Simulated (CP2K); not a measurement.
**CH2F3Si (SMILES [CH2][Si](F)(F)F) at UB3LYP/6-31G(d) (spherical functions)**

What is the energy change on altering one bond length of CH2F3Si at UB3LYP/6-31G* (spherical functions)? 

Program for the calculation: CP2K 2026.2.

### 1 The system as given

The species is CH2F3Si (7 atoms), meant as a doublet with charge 0. SMILES: `[CH2][Si](F)(F)F`. The shape is that of a PBE0-D4/def2-TZVP optimisation.

Bond lengths: C1–Si2 1.812 Å, Si2–F3 1.577 Å, Si2–F4 1.578 Å, Si2–F5 1.577 Å, C1–H6 1.084 Å, C1–H7 1.084 Å. Angles: C1–Si2–F3 111.1°, C1–Si2–F4 112.7°, C1–Si2–F5 111.2°, F3–Si2–F4 106.8°, F3–Si2–F5 108.2°, F4–Si2–F5 106.7°, Si2–C1–H6 122.2°, Si2–C1–H7 122.2°, H6–C1–H7 115.6°.

### 2 The energy at UB3LYP/6-31G(d) (spherical functions)

gas.inp reads:

```
&GLOBAL
  PROJECT gas
  RUN_TYPE ENERGY
  PRINT_LEVEL MEDIUM
&END GLOBAL

&FORCE_EVAL
  METHOD QS
  &DFT
    BASIS_SET_FILE_NAME ./6_31gs.basis
    POTENTIAL_FILE_NAME POTENTIAL
    CHARGE 0
    MULTIPLICITY 2
    UKS T
    # Quickstep
    &QS
      METHOD GAPW
      EPS_DEFAULT 1.0E-10
    &END QS
    &MGRID
      CUTOFF 280
      REL_CUTOFF 50
      NGRIDS 4
    &END MGRID
    # cluster boundary conditions
    &POISSON
      PERIODIC NONE
      POISSON_SOLVER MULTIPOLE
    &END POISSON
    # self-consistent field
    &SCF
      SCF_GUESS ATOMIC
      EPS_SCF 1.0E-06
      MAX_SCF 40
      &OT ON
        MINIMIZER DIIS
        PRECONDITIONER FULL_ALL
      &END OT
      &OUTER_SCF
        EPS_SCF 1.0E-06
        MAX_SCF 5
      &END OUTER_SCF
    &END SCF
    # exchange and correlation
    &XC
      &XC_FUNCTIONAL
        &HYB_GGA_XC_B3LYP
        &END HYB_GGA_XC_B3LYP
      &END XC_FUNCTIONAL
      # exact exchange
      &HF
        FRACTION 0.2
        &SCREENING
          EPS_SCHWARZ 1.0E-10
          SCREEN_ON_INITIAL_P F
        &END SCREENING
        &INTERACTION_POTENTIAL
          POTENTIAL_TYPE COULOMB
        &END INTERACTION_POTENTIAL
        &MEMORY
          MAX_MEMORY 1050
        &END MEMORY
      &END HF
    &END XC
    &PRINT
      &MOMENTS
        PERIODIC F
        REFERENCE COM
        MAX_MOMENT 1
      &END MOMENTS
      &MO_CUBES
        NLUMO 3
        NHOMO -1
        WRITE_CUBE F
      &END MO_CUBES
      &LOWDIN ON
      &END LOWDIN
      &HIRSHFELD OFF
      &END HIRSHFELD
    &END PRINT
  &END DFT
  # structure
  &SUBSYS
    &CELL
      ABC [angstrom] 10.6 9.5 10.7
      PERIODIC NONE
    &END CELL
    &COORD
      C     -0.691800     0.401700     0.763500
      Si     0.442900    -0.260900    -0.483500
      F      0.009400     0.178500    -1.934200
      F      0.495400    -1.838000    -0.481100
      F      1.916900     0.241300    -0.236600
      H     -1.731100     0.616200     0.542200
      H     -0.380400     0.593100     1.784100
    &END COORD
    &TOPOLOGY
      &CENTER_COORDINATES
      &END CENTER_COORDINATES
    &END TOPOLOGY
    &KIND C
      BASIS_SET 6-31Gs
      POTENTIAL ALL
      LEBEDEV_GRID 194
      RADIAL_GRID 100
    &END KIND
    &KIND Si
      BASIS_SET 6-31Gs
      POTENTIAL ALL
      LEBEDEV_GRID 194
      RADIAL_GRID 100
    &END KIND
    &KIND F
      BASIS_SET 6-31Gs
      POTENTIAL ALL
      LEBEDEV_GRID 194
      RADIAL_GRID 100
    &END KIND
    &KIND H
      BASIS_SET 6-31Gs
      POTENTIAL ALL
      LEBEDEV_GRID 194
      RADIAL_GRID 100
    &END KIND
  &END SUBSYS
&END FORCE_EVAL
```

Command:

```console
OMP_NUM_THREADS=1 cp2k.psmp -i gas.inp -o gas.out
```

What it wrote:

```text
CP2K| version string:                                       CP2K version 2026.2
[...]
 GLOBAL| Method name                                                        CP2K
[...]
 GLOBAL| Run type                                                         ENERGY
[...]
 DFT| Spin unrestricted (spin-polarized) Kohn-Sham calculation               UKS
 DFT| Multiplicity                                                             2
[...]
 DFT| Charge                                                                   0
[...]
 FUNCTIONAL| HYB_GGA_XC_B3LYP:
[...]
 QS| Method:                                                                GAPW
[...]
 QS| Density cutoff [a.u.]:                                                140.0
[...]
 QS| Relative density cutoff [a.u.]:                                        25.0
[...]
                             - Atoms:                                          7
[...]
                             - Spherical basis functions:                     78
[...]
 Number of electrons:                                                         25
[...]
     1 OT DIIS     0.15E+00    5.0     0.17324674      -607.5141396327 -6.08E+02
[...]
    11 OT DIIS     0.15E+00    2.6     0.00000092      -628.4594823598 -3.45E-09
  *** SCF run converged in    11 steps ***
[...]
  Overlap energy of the core charge distribution:               0.00000223868055
  Self energy of the core charge distribution:               -471.28427083591214
  Core Hamiltonian energy:                                   -181.76447288263466
  Hartree energy:                                             105.99429668188831
  Exchange-correlation energy:                                -15.54589642272243
  Hartree-Fock Exchange energy:                               -11.33682088861852
[...]
                     Mulliken Population Analysis
 #  Atom  Element  Kind  Atomic population (alpha,beta) Net charge  Spin moment
       1     C        1         3.783776     2.732459    -0.516235     1.051316
       2     Si       2         6.385190     6.365158     1.249653     0.020032
       3     F        3         4.690860     4.685844    -0.376703     0.005016
       4     F        3         4.692197     4.680446    -0.372643     0.011751
       5     F        3         4.690959     4.685345    -0.376305     0.005614
       6     H        4         0.378354     0.425234     0.196412    -0.046881
       7     H        4         0.378665     0.425514     0.195821    -0.046848
 # Total charge and spin       25.000000    24.000000     0.000000     1.000000
[...]
  Dipole moment [Debye]
    X= -0.1457300E+01 Y=  0.8256203E+00 Z=  0.1600891E+01  Total=      2.3169425
[...]
 HOMO - LUMO gap [eV] :    7.127955
 ENERGY| Total FORCE_EVAL ( QS ) energy [hartree]           -628.459482359830758
[...]
```

Run time: 2.2 min. Hardware: 1 thread of Intel Xeon 6975P-C (Granite Rapids), shared host; peak memory 0.76 GiB.

### 3 The distorted shape, same level

job.inp reads:

```
&GLOBAL
    PROJECT job
    RUN_TYPE ENERGY
    PRINT_LEVEL MEDIUM
&END GLOBAL

&FORCE_EVAL
    METHOD QUICKSTEP
    &DFT
        BASIS_SET_FILE_NAME ./6_31gs.basis
        POTENTIAL_FILE_NAME POTENTIAL
        MULTIPLICITY 2
        UNRESTRICTED_KOHN_SHAM T
        &QS
            METHOD GAPW
            EPS_DEFAULT 1.0E-10
        &END QS
        &MGRID
            CUTOFF 280
            REL_CUTOFF 50
            NGRIDS 4
        &END MGRID
        &POISSON
            PERIODIC NONE
            POISSON_SOLVER MULTIPOLE
        &END POISSON
        &SCF
            SCF_GUESS ATOMIC
            EPS_SCF 1.0E-07
            MAX_SCF 150
            ADDED_MOS 3
            &DIAGONALIZATION
                ALGORITHM STANDARD
            &END DIAGONALIZATION
            &MIXING
                METHOD DIRECT_P_MIXING
                ALPHA 0.4
            &END MIXING
        &END SCF
        &XC
            &XC_FUNCTIONAL
                &HYB_GGA_XC_B3LYP
                &END HYB_GGA_XC_B3LYP
            &END XC_FUNCTIONAL
            &HF
                FRACTION 0.2
                &SCREENING
                    EPS_SCHWARZ 1.0E-10
                &END SCREENING
                &MEMORY
                    MAX_MEMORY 1050
                &END MEMORY
            &END HF
        &END XC
        &PRINT
            &MOMENTS
                PERIODIC F
                REFERENCE COM
                MAX_MOMENT 1
            &END MOMENTS
            &MO ON
                ENERGIES T
                OCCUPATION_NUMBERS T
                NDIGITS 6
                &EACH
                    QS_SCF 0
                &END EACH
                ADD_LAST NUMERIC
            &END MO
            &LOWDIN ON
            &END LOWDIN
            &HIRSHFELD OFF
            &END HIRSHFELD
            &MO_MOLDEN ON
                NDIGITS 8
            &END MO_MOLDEN
        &END PRINT
    &END DFT
    &SUBSYS
        &CELL
            ABC 10.6 9.5 11
            PERIODIC NONE
        &END CELL
        &COORD
            C     -0.785219     0.344281     0.457323
            Si     0.349481    -0.318319    -0.789677
            F     -0.084019     0.121081    -2.240377
            F      0.401981    -1.895419    -0.787277
            F      1.823481     0.183881    -0.542777
            H     -1.824519     0.558781     0.236023
            H     -0.380400     0.593100     1.784100
        &END COORD
        &TOPOLOGY
            &CENTER_COORDINATES
            &END CENTER_COORDINATES
        &END TOPOLOGY
        &KIND C
            BASIS_SET 6-31Gs
            POTENTIAL ALL
            LEBEDEV_GRID 194
            RADIAL_GRID 100
        &END KIND
        &KIND Si
            BASIS_SET 6-31Gs
            POTENTIAL ALL
            LEBEDEV_GRID 194
            RADIAL_GRID 100
        &END KIND
        &KIND F
            BASIS_SET 6-31Gs
            POTENTIAL ALL
            LEBEDEV_GRID 194
            RADIAL_GRID 100
        &END KIND
        &KIND H
            BASIS_SET 6-31Gs
            POTENTIAL ALL
            LEBEDEV_GRID 194
            RADIAL_GRID 100
        &END KIND
    &END SUBSYS
&END FORCE_EVAL
```

Command:

```console
OMP_NUM_THREADS=1 cp2k.psmp job.inp > job.out
```

What it wrote, shortened:

```text
CP2K| version string:                                       CP2K version 2026.2
[...]
 GLOBAL| Method name                                                        CP2K
[...]
 GLOBAL| Run type                                                         ENERGY
[...]
 DFT| Spin unrestricted (spin-polarized) Kohn-Sham calculation               UKS
 DFT| Multiplicity                                                             2
[...]
 DFT| Charge                                                                   0
[...]
 FUNCTIONAL| HYB_GGA_XC_B3LYP:
[...]
 QS| Method:                                                                GAPW
[...]
 QS| Density cutoff [a.u.]:                                                140.0
[...]
 QS| Relative density cutoff [a.u.]:                                        25.0
[...]
                             - Atoms:                                          7
[...]
                             - Spherical basis functions:                     78
[...]
 Number of electrons:                                                         25
[...]
     1 P_Mix/Diag. 0.40E+00    5.5     0.30804205      -628.7859646397 -6.29E+02
[...]
    20 DIIS/Diag.  0.16E-06    2.7     0.00000008      -628.4209849119 -1.48E-12
  *** SCF run converged in    20 steps ***
[...]
  Overlap energy of the core charge distribution:               0.00000121635300
  Self energy of the core charge distribution:               -471.28427083591214
  Core Hamiltonian energy:                                   -181.99451832588895
  Hartree energy:                                             106.19885747609865
  Exchange-correlation energy:                                -15.47667278496105
  Hartree-Fock Exchange energy:                               -11.31621327759096
[...]
  Ideal and single determinant S**2 :                    0.750000       0.755166
[...]
                     Mulliken Population Analysis
 #  Atom  Element  Kind  Atomic population (alpha,beta) Net charge  Spin moment
       1     C        1         3.770141     2.699396    -0.469537     1.070746
       2     Si       2         6.385307     6.364032     1.250661     0.021275
[...]
  Dipole moment [Debye]
    X= -0.1482698E+01 Y=  0.8014867E+00 Z=  0.1482598E+01  Total=      2.2447429
 ENERGY| Total FORCE_EVAL ( QS ) energy [hartree]           -628.420984911942583
[...]
```

Run time: 59 s. Hardware: 1 thread of Intel Xeon 6975P-C (Granite Rapids), shared host; peak memory 0.82 GiB.

### 4 What came out

At UB3LYP/6-31G* (spherical functions):

```
                                                         quantity          value
                                        first shape: total energy  -628.45948 Eh
                                       first shape: dipole moment         2.32 D
                  first shape: HOMO energy (highest over α and β)       -7.51 eV
                   first shape: LUMO energy (lowest over α and β)       -3.23 eV
                                                first shape: ⟨S²⟩          0.753
                                    distorted shape: total energy  -628.42098 Eh
                                   distorted shape: dipole moment         2.24 D
              distorted shape: HOMO energy (highest over α and β)       -7.54 eV
               distorted shape: LUMO energy (lowest over α and β)       -3.21 eV
                                            distorted shape: ⟨S²⟩          0.755
energy change with the C1–H7 bond stretched from 1.084 to 1.409 Å       1.048 eV
```

**Reading.** With the C1–H7 bond stretched from 1.084 to 1.409 Å the energy rises by 1.05 eV (24 kcal/mol). The first shape isn't relaxed at this level, so the change isn't measured from a minimum.
